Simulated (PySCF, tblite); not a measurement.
**C₄H₁₂GeOSi: geometry, infrared bands and NMR shifts**

What infrared bands and NMR shifts should C₄H₁₂GeOSi (`[GeH3][CH2]CO[C@H]1C[SiH2]1`) show?

The runs use tblite 0.8.0 and PySCF 2.14.0, with density-fitted response routines of our own; the level of theory stands in each step. All values are computed, except where a source is named. Atoms count from 0, in the outputs and in this text.

### Step 1. The molecule as given

19 atoms, charge 0, multiplicity 1; geometry from: force field or distance geometry start.

Bonds of the start (Å): Ge0–C1 1.93, C1–C2 1.52, C2–O3 1.39, O3–C4 1.39, C4–C5 1.52, C5–Si6 1.87, Si6–C4 1.86, Ge0–H7 1.55, Ge0–H8 1.55, Ge0–H9 1.55, C1–H10 1.11, C1–H11 1.12, C2–H12 1.11, C2–H13 1.09, C4–H14 1.11, C5–H15 1.10, C5–H16 1.11, Si6–H17 1.47, Si6–H18 1.46.

### Step 2. Relaxing the molecule with GFN2-xTB

The job: settings as JSON, then the geometry in Å.

```
{"job": {"kind": "relax", "xc": "GFN2-xTB", "basis": "xTB"}, "charge": 0, "multiplicity": 1}
Ge    -2.743900     0.521500     0.694600
C     -1.919400    -1.086400     0.011600
C     -0.588500    -0.814000    -0.668200
O      0.229600    -0.205600     0.278000
C      1.477500     0.086000    -0.247300
C      2.036100     1.377500     0.325000
Si     2.993700    -0.150900     0.806900
H     -2.224200     0.857000     2.121100
H     -2.434200     1.658200    -0.310400
H     -4.277600     0.296700     0.686700
H     -2.571800    -1.604900    -0.716300
H     -1.749900    -1.763400     0.883700
H     -0.765500    -0.061300    -1.459600
H     -0.079600    -1.712600    -1.019400
H      1.664400    -0.153500    -1.313100
H      2.493000     2.083200    -0.386700
H      1.436700     1.842600     1.138200
H      4.283200    -0.342000     0.118200
H      2.730700    -0.818900     2.079900
```

The run is started by

```sh
$ OMP_NUM_THREADS=1 python probes_run.py task.json out
```

One launch serves the whole session: the jobs run in the order shown.

The program printed:

```text
step      E/eV     max force
  0    -607.13725    1.530
  1    -607.27496    0.748
  2    -607.35540    0.680
  3    -607.41909    0.614
  4    -607.46009    0.570
  5    -607.48049    0.280
  6    -607.49373    0.393
  7    -607.50503    0.353
  8    -607.51518    0.308
  9    -607.52466    0.228
 10    -607.53507    0.322
 11    -607.54451    0.331
 12    -607.55097    0.190
 13    -607.55487    0.168
 14    -607.55793    0.131
 15    -607.56119    0.183
 16    -607.56495    0.159
 17    -607.56947    0.157
 18    -607.57540    0.191
 19    -607.58345    0.234
 20    -607.59314    0.273
 21    -607.60280    0.224
 22    -607.61056    0.203
 23    -607.61611    0.174
 24    -607.62250    0.257
 25    -607.63002    0.272
 26    -607.63789    0.259
 27    -607.64521    0.228
 28    -607.65136    0.165
 29    -607.65678    0.185
 30    -607.66277    0.191
 31    -607.66849    0.290
 32    -607.67496    0.249
 33    -607.68088    0.203
 34    -607.68691    0.137
 35    -607.68983    0.140
 36    -607.69401    0.132
 37    -607.69635    0.112
 38    -607.69876    0.101
 39    -607.70100    0.107
 40    -607.70339    0.107
 41    -607.70581    0.109
 42    -607.70850    0.112
 43    -607.71147    0.129
 44    -607.71459    0.129
 45    -607.71752    0.119
 46    -607.72003    0.127
 47    -607.72205    0.120
 48    -607.72376    0.128
 49    -607.72550    0.107
 50    -607.72756    0.102
 51    -607.72940    0.099
 52    -607.73136    0.089
 53    -607.73268    0.077
 54    -607.73349    0.070
 55    -607.73399    0.062
 56    -607.73437    0.054
 57    -607.73470    0.036
 58    -607.73498    0.048
 59    -607.73523    0.039
 60    -607.73546    0.041
 61    -607.73567    0.033
 62    -607.73586    0.031
 63    -607.73604    0.037
 64    -607.73622    0.035
 65    -607.73639    0.026
 66    -607.73654    0.025
 67    -607.73667    0.021
 68    -607.73678    0.022
 69    -607.73689    0.022
 70    -607.73701    0.029
 71    -607.73713    0.024
 72    -607.73723    0.019
 73    -607.73729    0.020
 74    -607.73734    0.018
 75    -607.73740    0.019
 76    -607.73745    0.020
 77    -607.73751    0.021
 78    -607.73755    0.016
 79    -607.73760    0.016
 80    -607.73764    0.016
 81    -607.73768    0.018
 82    -607.73772    0.016
 83    -607.73777    0.019
 84    -607.73784    0.021
 85    -607.73792    0.017
 86    -607.73797    0.016
 87    -607.73800    0.018
 88    -607.73803    0.016
 89    -607.73808    0.018
 90    -607.73814    0.020
 91    -607.73822    0.017
 92    -607.73830    0.016
 93    -607.73836    0.017
 94    -607.73844    0.022
 95    -607.73853    0.026
 96    -607.73865    0.028
 97    -607.73875    0.028
 98    -607.73883    0.031
 99    -607.73891    0.029
100    -607.73903    0.030
101    -607.73918    0.037
102    -607.73929    0.028
103    -607.73936    0.017
104    -607.73940    0.016
105    -607.73945    0.020
106    -607.73953    0.025
107    -607.73962    0.023
108    -607.73969    0.019
109    -607.73974    0.021
110    -607.73979    0.023
111    -607.73985    0.021
112    -607.73990    0.020
113    -607.73995    0.018
114    -607.74001    0.024
115    -607.74011    0.036
116    -607.74022    0.036
117    -607.74031    0.019
118    -607.74037    0.018
119    -607.74043    0.021
120    -607.74053    0.038
121    -607.74074    0.058
122    -607.74106    0.065
123    -607.74140    0.045
124    -607.74167    0.037
125    -607.74188    0.028
126    -607.74207    0.040
127    -607.74226    0.061
128    -607.74253    0.038
129    -607.74272    0.019
130    -607.74277    0.018
131    -607.74281    0.016
132    -607.74286    0.014
133    -607.74292    0.016
134    -607.74296    0.016
135    -607.74299    0.016
136    -607.74301    0.010
137    -607.74303    0.007
```

Along the way: (not every step is listed)

```tsv
step	energy from step 0 (eV)	largest force (eV/Å)
0	0.0000	1.5304
1	-0.1377	0.7478
2	-0.2182	0.6795
3	-0.2818	0.6137
4	-0.3228	0.5699
5	-0.3432	0.2797
6	-0.3565	0.3927
7	-0.3678	0.3531
8	-0.3779	0.3083
20	-0.4559	0.2730
32	-0.5377	0.2488
44	-0.5773	0.1294
56	-0.5971	0.0535
68	-0.5995	0.0224
80	-0.6004	0.0156
92	-0.6010	0.0159
104	-0.6022	0.0158
116	-0.6030	0.0357
128	-0.6053	0.0380
132	-0.6056	0.0140
133	-0.6057	0.0158
134	-0.6057	0.0163
135	-0.6057	0.0157
136	-0.6058	0.0103
137	-0.6058	0.0075
```

Close pairs (by a distance rule), those that changed most:

```tsv
bond	before (Å)	after (Å)	change (Å)
Ge0–H7	1.555	1.489	-0.066
Ge0–H8	1.549	1.492	-0.057
Ge0–C1	1.932	1.979	+0.048
Ge0–H9	1.550	1.507	-0.043
C4–Si6	1.862	1.899	+0.037
C5–H16	1.112	1.081	-0.031
C1–H11	1.117	1.090	-0.027
Si6–H17	1.474	1.451	-0.024
```

The final coordinates are the input of the step that follows.

### Step 3. Infrared spectrum with GFN2-xTB

The job: settings as JSON, then the geometry in Å.

```
{"job": {"kind": "ir", "xc": "GFN2-xTB", "basis": "xTB"}, "charge": 0, "multiplicity": 1}
Ge    -2.515512     0.578590     0.601883
C     -1.869698    -1.205809     0.039116
C     -0.513149    -1.000488    -0.606618
O      0.024527     0.154549    -0.007070
C      1.340734     0.448179    -0.380979
C      2.032671     1.436141     0.553020
Si     2.743112    -0.304891     0.654546
H     -1.819839     1.101123     1.809758
H     -2.446223     1.584134    -0.497621
H     -3.970727     0.459652     0.974663
H     -2.559125    -1.695012    -0.646647
H     -1.777234    -1.840619     0.919932
H     -0.613464    -0.842349    -1.691043
H      0.168122    -1.852438    -0.452723
H      1.436232     0.635488    -1.451563
H      2.577682     2.234405     0.069592
H      1.397778     1.804839     1.346273
H      4.016174    -0.562658     0.008775
H      2.338136    -1.123585     1.779571
```

The program printed:

```text
mode    cm-1     km/mol
  1      31.8      0.03
  2      64.6      0.98
  3      93.0      2.70
  4     133.2      0.37
  5     175.0      1.42
  6     216.9      1.52
  7     250.4     13.41
  8     395.7      5.76
  9     415.8      2.61
 10     455.0      4.54
 11     473.1     54.29
 12     496.4     76.64
 13     519.1    162.11
 14     532.9     34.65
 15     626.6     44.64
 16     684.0     12.16
 17     714.2    121.05
 18     729.9     48.81
 19     749.5     33.21
 20     756.4    109.93
 21     777.8    364.06
 22     857.4    126.26
 23     883.4    141.85
 24     899.7     25.96
 25     957.1      5.11
 26     986.8    137.22
 27    1018.3     23.91
 28    1056.0     18.35
 29    1091.1     35.33
 30    1109.9      9.65
 31    1163.7     41.84
 32    1176.9      3.79
 33    1189.2     41.14
 34    1247.4      4.53
 35    1284.9     33.24
 36    1337.3     12.00
 37    1419.3      5.01
 38    1460.0      0.90
 39    1505.2      1.87
 40    1955.0    314.86
 41    2055.8    398.90
 42    2104.4    427.78
 43    2370.5    177.25
 44    2389.5    386.02
 45    2832.6     83.56
 46    2873.1     60.12
 47    2913.3     72.44
 48    2975.7     49.81
 49    2992.9     34.44
 50    3062.2     13.88
 51    3079.3     25.04
```

Which atoms move in the most intense modes:

```tsv
cm⁻¹	km/mol	atoms
519	162.1	H17 32 %, H18 29 %, H9 11 %
778	364.1	H8 36 %, H7 34 %, H9 26 %
883	141.8	H9 46 %, H7 30 %, H8 15 %
1955	314.9	H9 83 %
2056	398.9	H8 59 %, H7 24 %, H9 15 %
2104	427.8	H7 68 %, H8 30 %
2370	177.2	H17 86 %, H18 12 %
2390	386.0	H18 85 %, H17 11 %
```

### Step 4. Shielding tensors: PBE0/pcSseg-1

The job, as its differences from that of step 3:

```diff
@@ -1,2 +1,2 @@
-{"job": {"kind": "ir", "xc": "GFN2-xTB", "basis": "xTB"}, "charge": 0, "multiplicity": 1}
+{"job": {"kind": "nmr", "xc": "PBE0", "basis": "pcSseg-1"}, "charge": 0, "multiplicity": 1}
 Ge    -2.515512     0.578590     0.601883
```

Level: GIAO PBE0/pcSseg-1 NMR shielding, non-relativistic, gas phase.

The program printed:

```text
coarse grid: 69392 points
cycle   1  E = -2600.2618946594  dE =  6.463e-02  |g| = 1.006e+00  |ddm| = 3.936e+00
cycle   2  E = -2600.1438657610  dE =  1.180e-01  |g| = 1.209e+00  |ddm| = 1.637e+00
cycle   3  E = -2600.3604927897  dE = -2.166e-01  |g| = 2.253e-01  |ddm| = 1.250e+00
cycle   4  E = -2600.3698072227  dE = -9.314e-03  |g| = 6.860e-02  |ddm| = 2.387e-01
cycle   5  E = -2600.3704278820  dE = -6.207e-04  |g| = 9.527e-03  |ddm| = 5.486e-02
cycle   6  E = -2600.3704465926  dE = -1.871e-05  |g| = 3.910e-03  |ddm| = 1.119e-02
cycle   7  E = -2600.3704499847  dE = -3.392e-06  |g| = 5.050e-04  |ddm| = 3.544e-03
final grid: 145472 points
cycle   8  E = -2600.3704079835  dE = -9.747e-08  |g| = 6.186e-04  |ddm| = 2.632e-03
cycle   9  E = -2600.3704079222  dE =  6.129e-08  |g| = 8.597e-04  |ddm| = 1.241e-03
cycle  10  E = -2600.3704080592  dE = -1.370e-07  |g| = 6.233e-05  |ddm| = 6.869e-04
cycle  11  E = -2600.3704080600  dE = -8.049e-10  |g| = 2.144e-05  |ddm| = 7.360e-05
converged SCF energy = -2600.3704080600

GIAO shielding tensors (ppm)
atom      isotropic    diamagn.    paramagn.     s11        s22        s33       span
  0 Ge    1578.614    2754.275   -1175.660   1506.799   1554.767   1674.277    167.478
  1 C      171.923     253.693     -81.770    146.393    174.090    195.287     48.894
  2 C      114.315     246.281    -131.966     81.097     99.607    162.243     81.147
  3 O      266.296     401.830    -135.534    191.643    273.953    333.292    141.650
  4 C      126.273     245.102    -118.829     69.726    101.567    207.526    137.800
  5 C      184.373     254.748     -70.375    154.759    186.368    211.993     57.234
  6 Si     501.530     881.715    -380.185    400.522    407.465    696.602    296.080
  7 H       28.201      30.343      -2.141     20.506     25.280     38.818     18.312
  8 H       28.193      29.919      -1.726     21.404     24.274     38.901     17.497
  9 H       28.375      28.624      -0.250     21.561     22.467     41.096     19.535
 10 H       30.505      30.254       0.251     25.201     27.977     38.337     13.136
 11 H       30.123      31.778      -1.655     25.349     28.389     36.632     11.283
 12 H       28.057      32.000      -3.943     23.566     27.472     33.133      9.567
 13 H       28.076      32.137      -4.062     23.963     28.858     31.408      7.445
 14 H       27.855      31.100      -3.245     22.751     26.862     33.952     11.200
 15 H       30.763      29.716       1.047     25.434     25.930     40.926     15.493
 16 H       30.578      31.951      -1.374     25.153     28.700     37.880     12.727
 17 H       29.191      30.027      -0.837     23.886     25.829     37.857     13.971
 18 H       29.183      31.361      -2.178     23.938     28.035     35.577     11.640
```

Run time: 47 s. Hardware: 1 thread of Arm Neoverse V2, shared host; peak memory 1 GiB.

The references, computed at this level on geometries of the same kind, shield at (ppm): ¹H TMS 31.72, ¹³C TMS 186.9, ²⁹Si TMS 349.2, ¹⁷O H2O 336.1, ⁷³Ge GeMe4 1331. Their shielding less the atom's gives the shift. The references are single molecules in the gas phase, so shifts against H2O, NH3, PH3, H3PO4 or CFCl3 are not on the usual liquid scales and can be off by tens of ppm. Atoms listed in one row are averaged.

```tsv
atoms	environment	σ (ppm)	δ (ppm)
C2	sp3 CH2 bonded to O	114.3	72.6
C4	three-membered-ring carbon	126.3	60.7
C1	sp3 CH2 bonded to Ge	171.9	15.0
C5	three-membered-ring carbon	184.4	2.6
H14	hydrogen on a three-membered-ring carbon	27.85	3.86
H12	hydrogen on an sp3 CH2 bonded to O	28.06	3.66
H13	hydrogen on an sp3 CH2 bonded to O	28.08	3.64
H7, H8, H9	hydrogen on a germanium bonded to C	28.26	3.46
H18	hydrogen on a silicon bonded to 2 C, in a 3-membered ring	29.18	2.53
H17	hydrogen on a silicon bonded to 2 C, in a 3-membered ring	29.19	2.53
H11	hydrogen on an sp3 CH2 bonded to Ge	30.12	1.59
H10	hydrogen on an sp3 CH2 bonded to Ge	30.50	1.21
H16	hydrogen on a three-membered-ring carbon	30.58	1.14
H15	hydrogen on a three-membered-ring carbon	30.76	0.95
Ge0	germanium bonded to C, 3 H	1579	-248
O3	ether oxygen	266.3	69.8
Si6	silicon bonded to 2 C, 2 H, in a 3-membered ring	501.5	-152.4
```

Charges from the same density, by scheme (e):

```tsv
atoms	Mulliken	IAO	Hirshfeld	ESP fit
Ge0	0.28	0.50	0.28	0.26
C1	-0.51	-0.51	-0.15	-0.20
C2	0.10	-0.04	0.00	-0.01
O3	-0.53	-0.37	-0.10	-0.02
C4	-0.09	-0.15	-0.04	-0.27
C5	-0.42	-0.53	-0.17	-0.51
Si6	0.45	0.58	0.28	0.17
```

Mayer bond orders: Ge0–C1 0.91, C1–C2 1.01, C2–O3 0.88, O3–C4 0.90, C4–C5 0.90, C5–Si6 0.96, Si6–C4 0.92.

Ring of atoms C4, C5, Si6: NICS(0) -24.9, NICS(1) -8.0, NICS(1)zz -15.8 ppm (means of both faces; NICS(1) differs between them: -9.5 and -6.6).

The two faces differ (NICS(1)zz -19.5 and -12.1 ppm).

In rings of three or four atoms NICS is ruled by the nearby σ bonds, so it says little on aromaticity.

The fields below are evaluated on a grid from the run's orbitals.

Frontier orbitals at PBE0/pcSseg-1, with the share of their density that lies nearest to each atom:

```tsv
orbital	energy (eV)	lies on
HOMO	-6.51	Si6 24 %; O3 23 %; C4 20 %
LUMO	0.18	Si6 25 %; H17, H18 about 16 % each; C4, C5 about 11 % each
```

ELF in a plane through or near 6 of the atoms.

Values, 10 rows by 14 columns:
```
0.00 0.00 0.00 0.00 0.00 0.00 0.00 0.00 0.00 0.00 0.00 0.00 0.00 0.00
0.00 0.00 0.00 0.00 0.01 0.01 0.00 0.00 0.00 0.01 0.00 0.00 0.00 0.00
0.00 0.00 0.00 0.12 0.17 0.52 0.12 0.01 0.11 0.15 0.08 0.18 0.01 0.00
0.00 0.00 0.01 0.43 0.64 0.78 0.08 0.05 0.24 0.23 0.40 0.99 0.76 0.00
0.00 0.00 0.02 0.35 0.70 0.78 0.23 0.87 0.10 0.63 0.23 0.98 0.75 0.00
0.00 0.05 0.85 0.80 0.08 0.90 0.60 0.77 0.30 0.88 0.28 0.04 0.01 0.00
0.00 0.23 1.00 1.00 0.45 0.89 0.04 0.60 0.91 0.33 0.92 0.08 0.00 0.00
0.00 0.01 0.79 0.77 0.23 0.14 0.78 1.00 0.19 0.50 0.93 0.09 0.00 0.00
0.00 0.00 0.00 0.01 0.01 0.00 0.14 0.69 0.01 0.03 0.03 0.00 0.00 0.00
0.00 0.00 0.00 0.00 0.00 0.00 0.00 0.00 0.00 0.00 0.00 0.00 0.00 0.00
```
The map spans 13.0 Å across and 9.1 Å up, centred on the molecule. Atoms in the plane (x, y in Å): Ge0 (2.4, 1.0), C1 (2.0, -0.9), O3 (0.0, 0.1), C5 (-2.2, 1.2), H13 (0.1, -2.0), H17 (-3.9, -1.1).

On the surface of density 0.002 e/bohr³ the electrostatic potential runs from -0.79 V near O3 to 1.02 V near H17.

### Step 5. Summary of results

```
                                                              quantity                                                           value
                             strongest single infrared mode (GFN2-xTB)                                           2104 cm⁻¹, 428 km/mol
                                          zero-point energy (GFN2-xTB)                                                   88.0 kcal/mol
                                ¹³C shifts against TMS (PBE0/pcSseg-1)                                       72.6, 60.7, 15.0, 2.6 ppm
¹H shifts against TMS (PBE0/pcSseg-1, means over atoms taken as alike)  3.86, 3.66, 3.64, 3.46, 2.53, 2.53, 1.59, 1.21, 1.14, 0.95 ppm
                             ⁷³Ge shifts against GeMe4 (PBE0/pcSseg-1)                                                        -248 ppm
                                ¹⁷O shifts against H2O (PBE0/pcSseg-1)                                                        69.8 ppm
                               ²⁹Si shifts against TMS (PBE0/pcSseg-1)                                                      -152.4 ppm
                                 surface potential, least and greatest                                              -0.79 V and 1.02 V
```

In words: Over 137 steps the energy fell by 0.606 eV; of the close pairs, Ge0–H7 changed most, 1.555 to 1.489 Å. No mode is imaginary among the 51: a minimum at this level. The strongest single mode, at 2104 cm⁻¹, moves mainly H7. Unscaled tight-binding wavenumbers are off by several per cent, some by more. Its intensities can rank the bands wrongly. C2 (sp3 CH2 bonded to O) lies farthest downfield among carbon, at 72.6 ppm; deshielded by the electronegative neighbour. At PBE0/pcSseg-1: Shielding is most anisotropic at Si6 (span 296 ppm, paramagnetic term -380 ppm). Spin-orbit coupling is left out, which matters for shieldings and couplings at and beside the heavy atoms.
